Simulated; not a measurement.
# Sc3NbO2: one candidate of a structure search, part 2 of 4

The task: take a trial cell of Sc3NbO2 to zero force and stress.

DFT PBE, scalar-relativistic, plane waves, PAW. The steps go on from the part before.

## (3) A loose first relaxation

Contents of input.yaml:

```yaml
crystal:
  lattice:
    - [4.2591321, 0.0, 0.0]
    - [-2.12956605, 3.6885166, 0.0]
    - [0.0, 0.0, 5.53925846]
  atoms:
    - { symbol: Sc, position: [0.33333333, 0.66666667, 0.0] }
    - { symbol: Sc, position: [0.66666667, 0.33333333, 0.0] }
    - { symbol: Sc, position: [0.0, 0.0, 0.0] }
    - { symbol: Nb, position: [0.0, 0.0, 0.5] }
    - { symbol: O, position: [0.33333333, 0.66666667, 0.5] }
    - { symbol: O, position: [0.66666667, 0.33333333, 0.5] }
basis:
  ecutwfc: 420
kpoints:
  mp_grid: { grid: [6, 6, 4] }
hamiltonian:
  xc: pbe
scf:
  occupations: { method: gaussian, width: 0.1 }
  lower_state_search: "off"
output:
  forces: true
  stress: true
  eigenvalues: true
relax:
  adjacent_minimum: "off"
  f_tol: 0.04
  max_steps: 70
  cell: { stress_tol: 0.4 }
```

The run is started by

```bash
dft run input.yaml --threads 1 --pin off --max-ram 2560MiB --backend cpu --events-out ev --progress --plain --runs-dir out
```

Log:

```text
Warning: RAYON_NUM_THREADS=1 ignored (pool sized by the plan → 1); use --threads N
Engine: dft, x86_64-unknown-linux-gnu
Pseudopotentials: kind: paw
Pseudopotential: Sc, paw, valence charge 11, recommended cutoff 420 eV (normal), Sc.paw
Pseudopotential: Nb, paw, valence charge 13, recommended cutoff 420 eV (normal), Nb.paw
Pseudopotential: O, paw, valence charge 6, recommended cutoff 420 eV (normal), O.paw
Functional definition: PBE
  parameter kappa = 0.804
  parameter beta = 0.06672455060314922
  exchange = pbe_x(kappa = kappa, mu = beta*pi^2/3)
  correlation = pbe_c(beta = beta)
Crystal: 6 atoms, lattice volume = 87.021 Å³
Basis set: ecut = 420 eV, 1693 PW (Γ), exchange–correlation on 60×60×80 points (8 copies of the dense FFT grid, shifted against one another)
Bands: 35, of which v1, the nominal top of the filled ones, is band 29 counted from 1 (28 counted from 0)
Symmetry: 24 space group operations
Space group: P6/mmm (ITA 191), of the structure as read, at distance tolerance 4.4e-5 Å
k-points: 21 of 144
Non-local potential: Sc, projectors of the file, l = 0: 3, l = 1: 2, l = 2: 3, l = 3: 1
Non-local potential: Nb, projectors of the file, l = 0: 3, l = 1: 2, l = 2: 2, l = 3: 1
Non-local potential: O, projectors of the file, l = 0: 2, l = 1: 2, l = 2: 1
PAW form: soft (Blöchl's): semilocal exchange-correlation on the pseudo side does not see the compensation charge
PAW one-centre angular grid: Sc, 590 points (default); XC on 64 Gauss nodes
PAW one-centre angular grid: Nb, 590 points (default); XC on 64 Gauss nodes
PAW one-centre angular grid: O, 110 points (default); XC on 64 Gauss nodes
Initial density: superposition of atomic densities (neutral atoms: chi_scale 0, normalization atom), corrected by the library's trained network
Initial wavefunctions: pseudopotential atomic-orbital guess
Functional: x = pbe(κ = 0.804, μ = 0.2195149727645171), c = pbe(β = 0.06672455060314922)
SCF iter   1: F=—  HF=-12086.674015 eV  |F-HF|=—  |Δ(HF+E_count)|=         —  Δρ=9.43e-3  dr2=7.16e-2  ethr=1.77e-3  ⟨swp⟩=4.5  Hψ=2611  notcnv=0
preconditioner: auto → Kerker (q_TF=auto, 2.550 Å⁻¹)  [metal: Δε(μ)=0.020 eV  Ē_g=5.825 eV  σ=0.100 eV  W_gap=0.11  n_scr=22 (ndim 8)  ℏωp=20.3 eV  f_vac=0.000  D(μ)=4.54/eV (n_scr^D=40)]
SCF iter   2: F=—  HF=-12086.669632 eV  |F-HF|=—  |Δ(HF+E_count)|=   4.38e-3  Δρ=4.89e-3  dr2=1.74e-2  ethr=1.24e-4  ⟨swp⟩=2.0  Hψ=1009  notcnv=0  defer=2
SCF iter   3: F=—  HF=-12086.671164 eV  |F-HF|=—  |Δ(HF+E_count)|=   1.53e-3  Δρ=1.34e-3  dr2=1.75e-3  ethr=3.00e-5  ⟨swp⟩=2.0  Hψ=832  notcnv=0  defer=2
SCF iter   4: F=—  HF=-12086.671515 eV  |F-HF|=—  |Δ(HF+E_count)|=   3.51e-4  Δρ=2.93e-4  dr2=1.05e-4  ethr=3.02e-6  ⟨swp⟩=2.0  Hψ=913  notcnv=0  defer=2
SCF iter   5: F=—  HF=-12086.671531 eV  |F-HF|=—  |Δ(HF+E_count)|=   1.65e-5  Δρ=1.00e-4  dr2=7.61e-6  ethr=1.81e-7  ⟨swp⟩=2.0  Hψ=916  notcnv=0  defer=2
SCF iter   6: F=—  HF=-12086.671417 eV  |F-HF|=—  |Δ(HF+E_count)|=   1.14e-4  Δρ=3.62e-5  dr2=1.83e-6  ethr=1.31e-8  ⟨swp⟩=2.0  Hψ=1111  notcnv=0  defer=4
SCF iter   7: F=—  HF=-12086.671417 eV  |F-HF|=—  |Δ(HF+E_count)|=   4.32e-8  Δρ=1.41e-5  dr2=2.56e-7  ethr=3.15e-9  ⟨swp⟩=2.0  Hψ=878  notcnv=0  defer=4
SCF iter   8: F=-12086.671417 eV  HF=-12086.671417 eV  |F-HF|=1.83e-8  |Δ(HF+E_count)|=   1.07e-8  Δρ=4.24e-6  dr2=2.61e-8  ethr=1.72e-10  ⟨swp⟩=8.1  Hψ=2533  notcnv=0
SCF 1 converged in 8 iterations: F = -12086.671417 eV  dr2 = 2.61e-8
relax step   1: F+E_penalty+E_count = -12086.67141683 eV  Δ(F+E_penalty+E_count) = +0.000e0 eV  max|allowed force component| = 1.277e-16 eV/Å  Δτ_max = 0.0000 Å  P = +6.403 GPa  Ω = 87.021 Å³  (8 SCF iters, dr2 threshold 1.00e-7 eV, accepted)
Crystal: 6 atoms, lattice volume = 86.892 Å³
Basis set: ecut = 420 eV, 1727 PW (Γ), exchange–correlation on 60×60×80 points (8 copies of the dense FFT grid, shifted against one another)
Initial density: handed on by an earlier stage of this run
Initial wavefunctions: those handed on with the density
SCF iter   1: F=—  HF=-12087.833102 eV  |F-HF|=—  |Δ(HF+E_count)|=         —  Δρ=2.91e-2  dr2=2.09e0  ethr=3.10e-3  ⟨swp⟩=9.0  Hψ=3440  notcnv=0
preconditioner: auto → Kerker (q_TF=auto, 2.551 Å⁻¹)  [metal: Δε(μ)=0.028 eV  Ē_g=5.925 eV  σ=0.100 eV  W_gap=0.16  n_scr=22 (ndim 8)  ℏωp=20.3 eV  f_vac=0.000  D(μ)=2.62/eV (n_scr^D=20)]
SCF iter   2: F=—  HF=-12087.673545 eV  |F-HF|=—  |Δ(HF+E_count)|=   1.60e-1  Δρ=1.24e-2  dr2=4.58e-1  ethr=3.10e-3  ⟨swp⟩=1.4  Hψ=915  notcnv=0  defer=6
SCF iter   3: F=—  HF=-12087.623998 eV  |F-HF|=—  |Δ(HF+E_count)|=   4.95e-2  Δρ=2.82e-3  dr2=1.74e-2  ethr=7.89e-4  ⟨swp⟩=2.0  Hψ=863  notcnv=0  defer=22
SCF iter   4: F=—  HF=-12087.621543 eV  |F-HF|=—  |Δ(HF+E_count)|=   2.45e-3  Δρ=9.04e-4  dr2=1.30e-3  ethr=3.00e-5  ⟨swp⟩=2.0  Hψ=831  notcnv=0  defer=21
SCF iter   5: F=—  HF=-12087.621379 eV  |F-HF|=—  |Δ(HF+E_count)|=   1.65e-4  Δρ=3.37e-4  dr2=1.17e-4  ethr=2.24e-6  ⟨swp⟩=2.0  Hψ=938  notcnv=0  defer=18
SCF iter   6: F=—  HF=-12087.621384 eV  |F-HF|=—  |Δ(HF+E_count)|=   4.87e-6  Δρ=9.04e-5  dr2=1.75e-5  ethr=2.02e-7  ⟨swp⟩=2.0  Hψ=1001  notcnv=0  defer=18
SCF iter   7: F=—  HF=-12087.621382 eV  |F-HF|=—  |Δ(HF+E_count)|=   1.92e-6  Δρ=2.53e-5  dr2=9.15e-7  ethr=3.01e-8  ⟨swp⟩=2.0  Hψ=927  notcnv=0  defer=18
SCF iter   8: F=-12087.621382 eV  HF=-12087.621382 eV  |F-HF|=4.89e-8  |Δ(HF+E_count)|=   2.68e-8  Δρ=9.45e-6  dr2=7.97e-8  ethr=1.03e-9  ⟨swp⟩=8.2  Hψ=2848  notcnv=0
SCF 2 converged in 8 iterations: F = -12087.621382 eV  dr2 = 7.97e-8
relax step   2: F+E_penalty+E_count = -12087.62138180 eV  Δ(F+E_penalty+E_count) = -9.500e-1 eV  max|allowed force component| = 1.850e-16 eV/Å  Δτ_max = 0.0000 Å  P = +5.551 GPa  Ω = 86.892 Å³  energy of the carried Pulay correction = -2.821e-4 eV  (8 SCF iters, dr2 threshold 6.00e-7 eV, accepted)
Crystal: 6 atoms, lattice volume = 88.346 Å³
SCF iter   1: F=—  HF=-12089.094000 eV  |F-HF|=—  |Δ(HF+E_count)|=         —  Δρ=3.60e-2  dr2=3.28e0  ethr=3.10e-3  ⟨swp⟩=8.8  Hψ=3475  notcnv=0
preconditioner: auto → Kerker (q_TF=auto, 2.544 Å⁻¹)  [metal: Δε(μ)=0.060 eV  Ē_g=6.023 eV  σ=0.100 eV  W_gap=0.32  n_scr=22 (ndim 8)  ℏωp=20.1 eV  f_vac=0.000  D(μ)=3.56/eV (n_scr^D=22)]
SCF iter   2: F=—  HF=-12088.843216 eV  |F-HF|=—  |Δ(HF+E_count)|=   2.51e-1  Δρ=1.70e-2  dr2=8.15e-1  ethr=3.10e-3  ⟨swp⟩=1.9  Hψ=962  notcnv=0  defer=14
SCF iter   3: F=—  HF=-12088.754645 eV  |F-HF|=—  |Δ(HF+E_count)|=   8.86e-2  Δρ=3.20e-3  dr2=2.47e-2  ethr=1.41e-3  ⟨swp⟩=2.1  Hψ=882  notcnv=0  defer=27
SCF iter   4: F=—  HF=-12088.750641 eV  |F-HF|=—  |Δ(HF+E_count)|=   4.00e-3  Δρ=1.01e-3  dr2=1.28e-3  ethr=4.26e-5  ⟨swp⟩=1.9  Hψ=940  notcnv=0  defer=19
SCF iter   5: F=—  HF=-12088.750330 eV  |F-HF|=—  |Δ(HF+E_count)|=   3.11e-4  Δρ=4.57e-4  dr2=3.26e-4  ethr=2.20e-6  ⟨swp⟩=2.0  Hψ=1007  notcnv=0  defer=17
SCF iter   6: F=—  HF=-12088.750385 eV  |F-HF|=—  |Δ(HF+E_count)|=   5.51e-5  Δρ=1.48e-4  dr2=2.49e-5  ethr=5.62e-7  ⟨swp⟩=2.0  Hψ=918  notcnv=0  defer=17
SCF iter   7: F=—  HF=-12088.750384 eV  |F-HF|=—  |Δ(HF+E_count)|=   1.27e-6  Δρ=3.41e-5  dr2=1.53e-6  ethr=4.29e-8  ⟨swp⟩=2.0  Hψ=982  notcnv=0  defer=17
SCF iter   8: F=-12088.750384 eV  HF=-12088.750384 eV  |F-HF|=1.62e-8  |Δ(HF+E_count)|=   1.57e-7  Δρ=8.27e-6  dr2=5.42e-8  ethr=1.03e-9  ⟨swp⟩=8.2  Hψ=2830  notcnv=0
SCF 3 converged in 8 iterations: F = -12088.750384 eV  dr2 = 5.42e-8
relax step   3: F+E_penalty+E_count = -12088.75038401 eV  Δ(F+E_penalty+E_count) = -1.129e0 eV  max|allowed force component| = 1.311e-17 eV/Å  Δτ_max = 0.0000 Å  P = +3.974 GPa  Ω = 88.346 Å³  energy of the carried Pulay correction = -3.805e-3 eV  (8 SCF iters, dr2 threshold 6.00e-7 eV, accepted)
[... from here on, the SCF cycles and remarks between the steps are left out ...]
relax step   4: F+E_penalty+E_count = -12089.84341858 eV  Δ(F+E_penalty+E_count) = -1.093e0 eV  max|allowed force component| = 4.163e-17 eV/Å  Δτ_max = 0.0000 Å  P = +5.530 GPa  Ω = 87.963 Å³  energy of the carried Pulay correction = -3.590e-3 eV  (7 SCF iters, dr2 threshold 6.00e-7 eV, accepted)
relax step   5: F+E_penalty+E_count = -12090.70504638 eV  Δ(F+E_penalty+E_count) = -8.616e-1 eV  max|allowed force component| = 1.296e-16 eV/Å  Δτ_max = 0.0000 Å  P = +6.772 GPa  Ω = 90.410 Å³  energy of the carried Pulay correction = -9.119e-3 eV  (8 SCF iters, dr2 threshold 6.00e-7 eV, accepted)
relax step   6: F+E_penalty+E_count = -12090.83642446 eV  Δ(F+E_penalty+E_count) = -1.314e-1 eV  max|allowed force component| = 8.703e-17 eV/Å  Δτ_max = 0.0000 Å  P = -3.897 GPa  Ω = 100.095 Å³  energy of the carried Pulay correction = -2.730e-2 eV  (7 SCF iters, dr2 threshold 6.00e-7 eV, accepted)
relax step   7: F+E_penalty+E_count = -12090.91419192 eV  Δ(F+E_penalty+E_count) = -7.777e-2 eV  max|allowed force component| = 1.812e-17 eV/Å  Δτ_max = 0.0000 Å  P = -0.130 GPa  Ω = 97.482 Å³  energy of the carried Pulay correction = -2.275e-2 eV  (7 SCF iters, dr2 threshold 6.00e-7 eV, accepted)
relax step   8: F+E_penalty+E_count = -12090.91509493 eV  Δ(F+E_penalty+E_count) = -9.030e-4 eV  max|allowed force component| = 7.055e-17 eV/Å  Δτ_max = 0.0000 Å  P = -0.098 GPa  Ω = 97.686 Å³  energy of the carried Pulay correction = -2.316e-2 eV  (6 SCF iters, dr2 threshold 6.00e-7 eV, accepted)
relax step   9: F+E_penalty+E_count = -12091.24912535 eV  Δ(F+E_penalty+E_count) = -3.340e-1 eV  max|allowed force component| = 6.399e-17 eV/Å  Δτ_max = 0.0000 Å  P = +3.429 GPa  Ω = 97.686 Å³  stress off target by 5.02e0 GPa  SCF on the basis re-selected at this cell (its energy is not comparable with the rows above)  (8 SCF iters)
relax step  10: F+E_penalty+E_count = -12091.34653704 eV  Δ(F+E_penalty+E_count) = -9.741e-2 eV  max|allowed force component| = 6.939e-18 eV/Å  Δτ_max = 0.0000 Å  P = +1.225 GPa  Ω = 102.394 Å³  energy of the carried Pulay correction = -9.299e-3 eV  (7 SCF iters, dr2 threshold 6.00e-7 eV, accepted)
relax step  11: F+E_penalty+E_count = -12091.35011735 eV  Δ(F+E_penalty+E_count) = -3.580e-3 eV  max|allowed force component| = 2.795e-17 eV/Å  Δτ_max = 0.0000 Å  P = -0.381 GPa  Ω = 106.282 Å³  energy of the carried Pulay correction = -1.978e-2 eV  (7 SCF iters, dr2 threshold 6.00e-7 eV, accepted)
relax step  12: F+E_penalty+E_count = -12091.35448954 eV  Δ(F+E_penalty+E_count) = -4.372e-3 eV  max|allowed force component| = 3.373e-17 eV/Å  Δτ_max = 0.0000 Å  P = -0.021 GPa  Ω = 105.358 Å³  energy of the carried Pulay correction = -1.703e-2 eV  (6 SCF iters, dr2 threshold 6.00e-7 eV, accepted)
iter 1 solved again at ethr=4.91e-7 eV; its pass at ethr=3.10e-3 eV (dr2=2.85e-4 eV) is discarded
SCF iter   1: F=—  HF=-12091.374799 eV  |F-HF|=—  |Δ(HF+E_count)|=         —  Δρ=6.02e-4  dr2=7.75e-5  ethr=4.91e-7  ⟨swp⟩=3.0  Hψ=4413  notcnv=0
preconditioner: auto → Kerker (q_TF=auto, 2.470 Å⁻¹)  [metal: Δε(μ)=0.067 eV  Ē_g=5.809 eV  σ=0.100 eV  W_gap=0.35  n_scr=26 (ndim 8)  ℏωp=18.4 eV  f_vac=0.000  D(μ)=3.60/eV (n_scr^D=26)]
SCF iter   2: F=—  HF=-12091.374967 eV  |F-HF|=—  |Δ(HF+E_count)|=   1.68e-4  Δρ=2.83e-4  dr2=1.08e-5  ethr=1.34e-7  ⟨swp⟩=2.0  Hψ=943  notcnv=0
SCF iter   3: F=—  HF=-12091.375017 eV  |F-HF|=—  |Δ(HF+E_count)|=   5.09e-5  Δρ=6.39e-5  dr2=7.75e-7  ethr=1.87e-8  ⟨swp⟩=2.0  Hψ=944  notcnv=0
SCF iter   4: F=—  HF=-12091.375023 eV  |F-HF|=—  |Δ(HF+E_count)|=   5.73e-6  Δρ=5.71e-6  dr2=3.47e-8  ethr=1.34e-9  ⟨swp⟩=2.0  Hψ=992  notcnv=0
iter 5 did not close the SCF: its close was put off for the readings that it lacked (scf_convergence_deferred on its scf_iter line)
SCF iter   5: F=-12091.375023 eV  HF=-12091.375023 eV  |F-HF|=1.14e-9  |Δ(HF+E_count)|=  9.95e-10  Δρ=1.80e-6  dr2=3.77e-9  ethr=5.98e-11  ⟨swp⟩=2.0  Hψ=1069  notcnv=0
SCF iter   6: F=-12091.375023 eV  HF=-12091.375023 eV  |F-HF|=4.26e-10  |Δ(HF+E_count)|=  7.06e-10  Δρ=5.25e-7  dr2=6.96e-10  ethr=6.50e-12  ⟨swp⟩=2.2  Hψ=2244  notcnv=0
SCF 13 converged in 6 iterations: F = -12091.375023 eV  dr2 = 6.96e-10
relax step  13: F+E_penalty+E_count = -12091.37502313 eV  Δ(F+E_penalty+E_count) = -2.053e-2 eV  max|allowed force component| = 1.850e-17 eV/Å  Δτ_max = 0.0000 Å  P = +0.046 GPa  Ω = 105.358 Å³  stress off target by 1.24e-1 GPa  SCF on the basis re-selected at this cell (its energy is not comparable with the rows above)  (6 SCF iters)
basis re-selected at this cell: Δ(F+E_penalty+E_count) = -2.053e-2 eV, ΔP = +0.067 GPa vs the last step (what re-selecting the basis moved, of the pressure what is left beyond the Pulay correction that the steps carried, after the strain that the cell walked since its last selection, with what the two solves' SCF thresholds leave and, on support functions, any second-order correction that the steps lacked; it is no measure of the basis error at this ecutwfc). This SCF's stress stands 1.24e-1 GPa from its target on what of the cell is left free (relax.cell.stress_tol is 4.00e-1 GPa) and its largest allowed force component is 1.85e-17 eV/Å (relax.f_tol is 4.00e-2 eV/Å): within both
SCF converged after 6 iterations
Free energy (F): -12091.375023 eV
Harris-Foulkes:  -12091.375023 eV  (|F-HF|=4.26e-10)
Internal energy: -12091.357085 eV  (E = F + TS)
E sigma→0 (E₀):  -12091.366054 eV
Entropy (-TS):   -0.017938 eV (-2.990 meV/atom)
Fermi energy:    10.278338 eV
--- Per-component energies (eV) ---
  E_band       = -608.753602
  E_kinetic    = 1529.862716
  E_local      = -4090.504250  (includes V_loc(G=0)·N_el)
  E_nonlocal   = 475.290977
  E_hartree    = 1397.286956
  E_xc         = -634.858034
  E_vxc        = -787.161102  (∫ρ·V_xc dr)
  E_paw        = -6258.449451  (= ΣΔE_a)
  E_vpaw       = -530.820683  (= ΣTr[D̂ρ^β])
  E_aug_tail   = 0.004680  (compensation charges beyond the density's cutoff)
  E_ewald      = -4509.990680
  E_smearing   = -0.017938  (= −TS)
  E_closure    = -0.000000  (closes the sum)
  Σ components = -12091.375023   (vs F -12091.375023, Δ=0.00e0)
--- Forces (eV/Å), atoms counted from 1 ---
  atom   1  Sc    -0.00000000    -0.00000000    -0.00000000
  atom   2  Sc     0.00000000     0.00000000     0.00000000
  atom   3  Sc     0.00000000     0.00000000     0.00000000
  atom   4  Nb    -0.00000000     0.00000000     0.00000000
  atom   5  O     -0.00000000    -0.00000000    -0.00000000
  atom   6  O      0.00000000     0.00000000     0.00000000
  max |Σ_I F_I| component: 1.16e-18 eV/Å
--- Stress (GPa, compression-positive) ---
        0.123887      -0.000000       0.000000
       -0.000000       0.123887       0.000000
        0.000000       0.000000      -0.108677
  P = ⅓ Tr σ = 0.0464 GPa (0.464 kbar)
--- Band table (eV; the first three rows and the last of 21) ---
  k-point 0: bands = ["-44.7881", "-39.0894", "-39.0172", "-37.3549", "-21.8273", "-21.0217", "-21.0217", "-17.9180", "-17.9180", "-17.6717", "-17.6717", "-17.5841", "-17.5169", "-16.1136", "-16.1136", "-14.9896", "-7.2007", "-6.7557", "6.5363", "6.5363", "6.7766", "7.2181", "7.8729", "8.0110", "8.0110", "8.1630", "8.1630", "8.6762", "10.9973", "10.9973", "11.1078", "11.1078", "11.7586", "11.7586", "11.7677"]
  k-point 1: bands = ["-44.7759", "-39.0891", "-39.0168", "-37.4107", "-21.3240", "-21.0093", "-21.0093", "-17.9171", "-17.9171", "-17.6726", "-17.6726", "-17.6162", "-17.5444", "-16.1417", "-16.1417", "-15.7245", "-7.0242", "-6.5940", "6.0915", "6.4204", "6.4204", "7.0853", "7.4669", "7.8604", "7.8604", "8.7356", "8.7356", "10.1720", "11.0563", "11.0563", "11.1541", "11.1541", "11.6805", "11.6805", "11.7375"]
  k-point 2: bands = ["-44.7636", "-39.0888", "-39.0165", "-37.4659", "-20.9969", "-20.9969", "-20.6729", "-17.9162", "-17.9162", "-17.6735", "-17.6735", "-17.6494", "-17.5716", "-16.5913", "-16.1698", "-16.1698", "-6.8405", "-6.4263", "5.4554", "6.3104", "6.3104", "6.4176", "7.7570", "7.7570", "7.8398", "9.3614", "9.3614", "10.7130", "11.1434", "11.1434", "11.7590", "11.7590", "12.0720", "12.0720", "12.3937"]
  k-point 20: bands = ["-44.7635", "-39.0520", "-39.0520", "-37.4679", "-20.9983", "-20.9983", "-20.6729", "-17.9508", "-17.8015", "-17.8015", "-17.6102", "-17.6087", "-17.6087", "-16.5941", "-16.1775", "-16.1775", "-6.6311", "-6.6311", "5.8754", "5.9877", "5.9877", "7.0599", "7.0599", "8.3268", "9.0813", "9.0813", "9.2115", "10.2682", "10.2682", "10.8438", "10.8438", "11.4696", "11.9465", "11.9465", "12.4742"]
--- Relaxed structure (11 steps of the walk, 11 accepted, 2 SCFs on fresh bases) ---
  F+E_penalty+E_count = -12091.37502313 eV   max|allowed force component| = 1.850e-17 eV/Å   (the final SCF, on the basis selected at the relaxed cell)
  cell:  # Å, volume = 105.3579 Å³
    - [5.2626837584142745, 9.255291600242788e-34, 1.5425486000404643e-34]
    - [-2.6313418792071372, 4.55761782687053, 1.9532452121252457e-18]
    - [1.2037065549879465e-34, 2.933301173322001e-18, 4.392603906299237]
  atoms:
    - { symbol: Sc, position: [0.3333333333333333, 0.6666666666666666, -2.407412430484045e-34] }
    - { symbol: Sc, position: [0.6666666666666666, 0.3333333333333333, 1.2037062152420224e-34] }
    - { symbol: Sc, position: [2.9929868182588765e-34, 2.085849063520804e-34, 0.0] }
    - { symbol: Nb, position: [-3.3703774026776627e-34, -6.2592723192585165e-34, 0.49999999999999994] }
    - { symbol: O, position: [0.3333333333333333, 0.6666666666666666, 0.49999999999999994] }
    - { symbol: O, position: [0.6666666666666666, 0.3333333333333333, 0.49999999999999994] }
```

Run time: 96 s. Hardware: 1 thread of Intel Xeon at 2.70GHz, shared host; peak memory 0.44 GiB.

The steps of the relaxation:

| step | energy from step 1 (eV/cell) | largest force component (eV/Å) | pressure (GPa) | volume (Å³) |
| --- | --- | --- | --- | --- |
| 1 | 0.0000 | 0.0000 | 6.40 | 87.02 |
| 2 | -0.9500 | 0.0000 | 5.55 | 86.89 |
| 3 | -2.0790 | 0.0000 | 3.97 | 88.35 |
| 4 | -3.1720 | 0.0000 | 5.53 | 87.96 |
| 5 | -4.0336 | 0.0000 | 6.77 | 90.41 |
| 6 | -4.1650 | 0.0000 | -3.90 | 100.10 |
| 7 | -4.2428 | 0.0000 | -0.13 | 97.48 |
| 8 | -4.2437 | 0.0000 | -0.10 | 97.69 |
| 9 | -4.5777 | 0.0000 | 3.43 | 97.69 |
| 10 | -4.6751 | 0.0000 | 1.23 | 102.39 |
| 11 | -4.6787 | 0.0000 | -0.38 | 106.28 |
| 12 | -4.6831 | 0.0000 | -0.02 | 105.36 |
| 13 | -4.7036 | 0.0000 | 0.05 | 105.36 |

Step 1 is the start. Steps 9, 13 each repeat the geometry before them on a plane-wave basis chosen anew, so the energy can jump there without any move.

|  | before | after | change |
| --- | --- | --- | --- |
| a (Å) | 4.259 | 5.263 | +23.6 % |
| b (Å) | 4.259 | 5.263 | +23.6 % |
| c (Å) | 5.539 | 4.393 | -20.7 % |
| volume (Å³/atom) | 14.50 | 17.56 | +21.1 % |
| shortest distance (Å) | 2.459 | 2.196 | -10.7 % |
| space group (0.01 Å) | P6/mmm | P6/mmm | same |

The run keeps the 24 symmetry operations of the start, so it could not have lowered the symmetry.

(Continued in part 3 of 4.)
